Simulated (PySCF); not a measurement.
# C4H15BN2NaP: NMR shifts at several levels of theory, part 2 of 2

PySCF 2.14.0. Atoms count from 0. Earlier steps stand in the parts before.

## 5. Shielding tensors: wB97X-D/pcSseg-1

What the job is given:

```
{"job": {"kind": "nmr", "xc": "wB97X-D", "basis": "pcSseg-1", "pop": false}, "charge": 0, "multiplicity": 1}
B     -1.060670    -1.262757     1.137134
P      0.019698     0.120706     0.262481
N      1.186141    -0.688742    -0.731113
C      2.179739     0.161158    -1.336214
C      1.675671    -1.975804    -0.317199
N     -0.893013     0.915791    -0.959360
C     -1.628407     0.109895    -1.902819
C     -1.475534     2.194695    -0.664294
Na    -0.334453     0.362420     2.882784
H     -1.980421    -0.584544     1.645244
H     -1.517774    -2.151379     0.437772
H     -0.355207    -1.730815     2.056023
H      2.620826    -0.337518    -2.216927
H      3.010969     0.429573    -0.647673
H      1.702300     1.089931    -1.681537
H      0.845548    -2.599457     0.040443
H      2.441225    -1.924477     0.490316
H      2.146920    -2.488437    -1.174109
H     -1.758658     0.659363    -2.852379
H     -2.632375    -0.183005    -1.534835
H     -1.056306    -0.804391    -2.115107
H     -2.470965     2.131024    -0.173066
H     -0.806101     2.764185    -0.000380
H     -1.612673     2.779232    -1.592606
```

Method: GIAO wB97X-D/pcSseg-1 NMR shielding, non-relativistic, gas phase.

The log of the run:

```text
coarse grid: 20104 points
cycle   1  E = -799.1933796074  dE =  9.844e-01  |g| = 3.802e-01  |ddm| = 4.151e+00
cycle   2  E = -799.2251840457  dE = -3.180e-02  |g| = 2.660e-01  |ddm| = 8.794e-01
cycle   3  E = -799.2415018856  dE = -1.632e-02  |g| = 7.184e-02  |ddm| = 2.927e-01
cycle   4  E = -799.2425440499  dE = -1.042e-03  |g| = 2.517e-02  |ddm| = 9.212e-02
cycle   5  E = -799.2427263596  dE = -1.823e-04  |g| = 4.273e-03  |ddm| = 3.789e-02
cycle   6  E = -799.2427345157  dE = -8.156e-06  |g| = 1.406e-03  |ddm| = 1.102e-02
final grid: 181848 points
cycle   7  E = -799.2988090548  dE = -3.147e-04  |g| = 6.779e-03  |ddm| = 4.608e-02
cycle   8  E = -799.2988163591  dE = -7.304e-06  |g| = 5.670e-03  |ddm| = 1.505e-02
cycle   9  E = -799.2988234058  dE = -7.047e-06  |g| = 1.224e-03  |ddm| = 5.838e-03
cycle  10  E = -799.2988237980  dE = -3.922e-07  |g| = 5.170e-04  |ddm| = 1.945e-03
cycle  11  E = -799.2988238701  dE = -7.204e-08  |g| = 9.003e-05  |ddm| = 8.390e-04
cycle  12  E = -799.2988238746  dE = -4.555e-09  |g| = 3.935e-05  |ddm| = 2.981e-04
cycle  13  E = -799.2988238754  dE = -7.551e-10  |g| = 1.876e-05  |ddm| = 1.221e-04
converged SCF energy = -799.2988238754

GIAO shielding tensors (ppm)
atom      isotropic    diamagn.    paramagn.     s11        s22        s33       span
  0 B      138.121     197.403     -59.282    126.818    133.093    154.452     27.634
  1 P      175.092     970.508    -795.417     40.232    200.596    284.447    244.215
  2 N      233.358     330.794     -97.437    175.095    260.134    264.844     89.749
  3 C      142.390     244.819    -102.429    113.428    131.591    182.151     68.724
  4 C      145.531     244.427     -98.896    126.974    128.094    181.524     54.550
  5 N      238.521     331.607     -93.086    181.488    264.014    270.060     88.573
  6 C      148.069     244.913     -96.844    126.406    136.143    181.656     55.250
  7 C      140.521     243.563    -103.042    115.698    122.791    183.073     67.375
  8 Na     570.870     630.157     -59.287    561.883    568.333    582.394     20.511
  9 H       31.225      33.291      -2.065     28.862     31.026     33.788      4.926
 10 H       29.358      31.753      -2.395     26.605     27.362     34.107      7.502
 11 H       31.378      33.517      -2.139     29.012     31.488     33.633      4.621
 12 H       29.311      29.574      -0.264     24.791     26.619     36.522     11.731
 13 H       29.556      29.879      -0.323     25.618     26.806     36.243     10.625
 14 H       28.512      31.383      -2.871     23.057     28.887     33.592     10.536
 15 H       28.187      30.964      -2.777     22.702     28.895     32.964     10.262
 16 H       29.695      30.009      -0.314     25.273     26.953     36.858     11.584
 17 H       29.145      29.307      -0.162     24.509     26.543     36.381     11.872
 18 H       29.448      29.663      -0.214     25.078     26.637     36.630     11.552
 19 H       29.081      30.263      -1.182     24.303     27.190     35.749     11.446
 20 H       28.130      31.849      -3.719     22.979     28.850     32.561      9.583
 21 H       29.117      29.656      -0.539     24.133     26.988     36.230     12.097
 22 H       28.770      30.613      -1.843     24.897     27.110     34.303      9.405
 23 H       28.790      28.852      -0.062     24.191     25.946     36.233     12.042
```

It took 48 s on 8 threads of Intel Xeon Platinum 8259CL at 2.50GHz (Skylake/Cascade Lake), shared host.

In short: δ C7 44.0, C3 42.1, C4 39.0, C6 36.5, H20 3.25, H15 3.19 ppm.

## 6. Nuclear shieldings: KT2/pcSseg-1

Settings changed since step 5:

```diff
@@ -1,2 +1,2 @@
-{"job": {"kind": "nmr", "xc": "wB97X-D", "basis": "pcSseg-1", "pop": false}, "charge": 0, "multiplicity": 1}
+{"job": {"kind": "nmr", "xc": "KT2", "basis": "pcSseg-1", "pop": false}, "charge": 0, "multiplicity": 1}
 B     -1.060670    -1.262757     1.137134
```

Level: GIAO KT2/pcSseg-1 NMR shielding, non-relativistic, gas phase.

The log of the run:

```text
coarse grid: 20104 points
cycle   1  E = -808.8327995180  dE =  5.944e-01  |g| = 6.469e-01  |ddm| = 4.272e+00
cycle   2  E = -808.2091999721  dE =  6.236e-01  |g| = 1.415e+00  |ddm| = 2.944e+00
cycle   3  E = -808.9345886343  dE = -7.254e-01  |g| = 3.856e-01  |ddm| = 2.581e+00
cycle   4  E = -808.9756894162  dE = -4.110e-02  |g| = 7.862e-02  |ddm| = 6.352e-01
cycle   5  E = -808.9776113884  dE = -1.922e-03  |g| = 4.625e-02  |ddm| = 2.393e-01
cycle   6  E = -808.9781306064  dE = -5.192e-04  |g| = 1.698e-02  |ddm| = 8.061e-02
cycle   7  E = -808.9781955950  dE = -6.499e-05  |g| = 6.077e-03  |ddm| = 3.051e-02
cycle   8  E = -808.9782035178  dE = -7.923e-06  |g| = 2.903e-03  |ddm| = 1.036e-02
final grid: 181848 points
cycle   9  E = -809.0019769306  dE = -2.263e-04  |g| = 2.338e-02  |ddm| = 5.640e-02
cycle  10  E = -809.0016448489  dE =  3.321e-04  |g| = 4.271e-02  |ddm| = 6.980e-02
cycle  11  E = -809.0020798896  dE = -4.350e-04  |g| = 7.988e-03  |ddm| = 5.706e-02
cycle  12  E = -809.0020944252  dE = -1.454e-05  |g| = 1.705e-03  |ddm| = 1.136e-02
cycle  13  E = -809.0020951854  dE = -7.602e-07  |g| = 4.152e-04  |ddm| = 2.423e-03
cycle  14  E = -809.0020952225  dE = -3.707e-08  |g| = 1.518e-04  |ddm| = 6.443e-04
cycle  15  E = -809.0020952273  dE = -4.784e-09  |g| = 4.270e-05  |ddm| = 2.254e-04
cycle  16  E = -809.0020952277  dE = -4.104e-10  |g| = 1.397e-05  |ddm| = 7.890e-05
converged SCF energy = -809.0020952277

GIAO shielding tensors (ppm)
atom      isotropic    diamagn.    paramagn.     s11        s22        s33       span
  0 B      134.590     201.516     -66.926    119.985    125.983    157.802     37.816
  1 P      182.686     973.439    -790.753     82.621    210.726    254.710    172.088
  2 N      208.787     330.911    -122.124    162.589    220.109    243.663     81.073
  3 C      140.262     246.889    -106.627    109.021    129.579    182.186     73.165
  4 C      143.885     246.553    -102.668    123.406    126.635    181.614     58.208
  5 N      218.985     331.575    -112.589    170.929    236.398    249.629     78.700
  6 C      146.747     246.844    -100.097    123.930    134.664    181.647     57.718
  7 C      138.365     245.589    -107.225    114.131    118.530    182.432     68.302
  8 Na     565.759     632.601     -66.842    553.089    564.222    579.968     26.879
  9 H       30.683      33.487      -2.803     28.357     30.725     32.968      4.611
 10 H       28.947      32.063      -3.116     26.017     26.699     34.126      8.109
 11 H       30.920      33.732      -2.812     28.456     31.356     32.948      4.492
 12 H       28.993      29.402      -0.409     24.547     26.498     35.935     11.388
 13 H       29.279      29.801      -0.521     25.368     26.673     35.797     10.429
 14 H       28.104      31.864      -3.760     22.931     28.346     33.035     10.104
 15 H       27.779      31.476      -3.696     22.613     28.386     32.339      9.726
 16 H       29.262      29.967      -0.705     24.848     26.775     36.163     11.315
 17 H       28.837      29.093      -0.257     24.358     26.391     35.761     11.403
 18 H       29.149      29.410      -0.260     25.028     26.437     35.982     10.954
 19 H       28.720      30.132      -1.412     23.834     27.001     35.325     11.491
 20 H       27.783      32.398      -4.615     22.813     28.505     32.033      9.220
 21 H       28.673      29.628      -0.954     23.568     26.825     35.627     12.059
 22 H       28.274      30.985      -2.711     24.810     26.581     33.432      8.623
 23 H       28.444      28.671      -0.228     23.999     25.675     35.657     11.658
```

Wall time 32 s (8 threads of Intel Xeon Platinum 8259CL at 2.50GHz (Skylake/Cascade Lake), shared host).

In short: δ C7 44.9, C3 43.0, C4 39.3, C6 36.5, H15 3.40, H20 3.40 ppm.

## 7. NMR shieldings: HF/pcSseg-1

Settings changed since step 6:

```diff
@@ -1,2 +1,2 @@
-{"job": {"kind": "nmr", "xc": "KT2", "basis": "pcSseg-1", "pop": false}, "charge": 0, "multiplicity": 1}
+{"job": {"kind": "nmr", "xc": "HF", "basis": "pcSseg-1", "pop": false}, "charge": 0, "multiplicity": 1}
 B     -1.060670    -1.262757     1.137134
```

Level: GIAO HF/pcSseg-1 NMR shielding, non-relativistic, gas phase.

The log of the run:

```text
final grid: 181848 points
cycle   1  E = -796.1746200621  dE =  1.482e+00  |g| = 5.097e-01  |ddm| = 4.148e+00
cycle   2  E = -796.2658527441  dE = -9.123e-02  |g| = 1.646e-01  |ddm| = 8.116e-01
cycle   3  E = -796.2744355866  dE = -8.583e-03  |g| = 5.992e-02  |ddm| = 2.321e-01
cycle   4  E = -796.2757753332  dE = -1.340e-03  |g| = 1.315e-02  |ddm| = 1.129e-01
cycle   5  E = -796.2758341153  dE = -5.878e-05  |g| = 4.130e-03  |ddm| = 2.257e-02
cycle   6  E = -796.2758448017  dE = -1.069e-05  |g| = 1.360e-03  |ddm| = 1.151e-02
cycle   7  E = -796.2758461890  dE = -1.387e-06  |g| = 4.547e-04  |ddm| = 4.123e-03
cycle   8  E = -796.2758464074  dE = -2.184e-07  |g| = 1.459e-04  |ddm| = 1.856e-03
cycle   9  E = -796.2758464286  dE = -2.125e-08  |g| = 3.929e-05  |ddm| = 6.186e-04
cycle  10  E = -796.2758464304  dE = -1.803e-09  |g| = 1.340e-05  |ddm| = 1.857e-04
cycle  11  E = -796.2758464306  dE = -1.814e-10  |g| = 4.063e-06  |ddm| = 5.940e-05
converged SCF energy = -796.2758464306

GIAO shielding tensors (ppm)
atom      isotropic    diamagn.    paramagn.     s11        s22        s33       span
  0 B      143.290     192.287     -48.997    134.175    139.202    156.494     22.318
  1 P      233.105     966.785    -733.680     88.924    273.276    337.117    248.194
  2 N      256.320     332.299     -75.979    199.065    283.690    286.203     87.138
  3 C      152.500     241.526     -89.026    127.411    142.530    187.561     60.150
  4 C      155.445     241.089     -85.644    138.833    140.116    187.388     48.555
  5 N      259.938     333.177     -73.240    204.211    285.196    290.406     86.195
  6 C      157.257     241.792     -84.535    138.532    146.234    187.007     48.475
  7 C      150.838     240.161     -89.323    127.532    136.266    188.717     61.185
  8 Na     575.300     628.870     -53.570    566.426    574.034    585.440     19.014
  9 H       31.763      33.055      -1.292     29.366     31.358     34.565      5.200
 10 H       29.783      31.552      -1.768     26.891     27.887     34.572      7.681
 11 H       31.860      33.227      -1.367     29.527     31.679     34.374      4.847
 12 H       29.696      29.923      -0.227     24.943     26.747     37.399     12.455
 13 H       30.028      29.888       0.141     25.913     27.157     37.014     11.101
 14 H       28.995      30.793      -1.798     23.046     29.538     34.401     11.355
 15 H       28.677      30.280      -1.603     22.724     29.369     33.938     11.215
 16 H       30.234      29.944       0.290     25.779     27.236     37.689     11.910
 17 H       29.541      29.674      -0.133     24.609     26.759     37.255     12.646
 18 H       29.798      30.088      -0.290     25.100     26.769     37.524     12.424
 19 H       29.538      30.365      -0.828     24.680     27.420     36.513     11.832
 20 H       28.554      31.141      -2.586     22.941     29.391     33.331     10.390
 21 H       29.665      29.600       0.065     24.633     27.304     37.058     12.425
 22 H       29.273      29.984      -0.711     24.825     27.747     35.248     10.423
 23 H       29.247      29.214       0.033     24.355     26.318     37.069     12.714
```

Run time: 19 s. Hardware: 8 threads of Intel Xeon Platinum 8259CL at 2.50GHz (Skylake/Cascade Lake), shared host.

In short: δ C7 40.0, C3 38.3, C4 35.4, C6 33.6, H20 3.13, H15 3.01 ppm.

## 8. Comparing the runs: NMR shifts

Shifts (ppm) of some atoms, chosen among heavy atoms and hydrogens apart, with basis size and wall time:

```
             run    C7   H22     H9     B0     P1    N2    N5  functions  time
   PBE0/pcSseg-1  43.9  2.70   0.29  -35.6  135.6  40.7  32.7        234  38 s
    PBE/pcSseg-1  45.2  2.89   0.50  -36.2  149.3  58.2  47.1        234  30 s
wB97X-D/pcSseg-1  44.0  2.61   0.15  -36.5  132.1  30.6  25.5        234  48 s
    KT2/pcSseg-1  44.9  2.90   0.50  -34.7  142.7  55.5  45.3        234  32 s
     HF/pcSseg-1  40.0  2.41  -0.08  -28.0  123.1   9.4   5.8        234  19 s
```

## 9. What came out

The summary covers parts 1 to 2.

| quantity | value |
| --- | --- |
| point group | C1 |
| rotational constants (main isotopes) | 1.17, 1.11, 0.76 GHz |
| 13C shifts against TMS (PBE0/pcSseg-1) | 43.9, 41.9, 38.8, 36.1 ppm |
| 1H shifts against TMS (PBE0/pcSseg-1) | 3.27, 3.27, 2.92, 2.70, 2.62, 2.33, 2.32, 2.26, 2.10, 2.09, 1.95, 1.82, 1.74, 0.29 ppm and more |
| 11B shifts against BF3·OEt2 (PBE0/pcSseg-1) | -35.6 ppm |
| 31P shifts against H3PO4 (PBE0/pcSseg-1) | 135.6 ppm |
| 15N shifts against NH3 (PBE0/pcSseg-1) | 40.7, 32.7 ppm |
| shieldings of Na (PBE0/pcSseg-1) | Na8 565.7 ppm |
| range of the shift of N2 | 9.4 to 58.2 ppm |

Single values in the summary come from the first run of each kind that ended normally (PBE0/pcSseg-1), which need not be the best level. Relaxing lowered the energy by 0.206 eV in 10 steps; the close pair that moved most is Na8–H9, from 2.580 to 2.267 Å. No frequency check was run at this level, so the end point may be a saddle. Shifts at one fixed geometry are not the observed spectrum, which averages over the motion. At PBE0/pcSseg-1: Shielding is most anisotropic at P1 (span 215 ppm, paramagnetic term -796 ppm). Among the atoms with a shift in every run: Across the 5 runs the shift of N2 moves most, between 9.4 (HF/pcSseg-1) and 58.2 ppm (PBE/pcSseg-1).
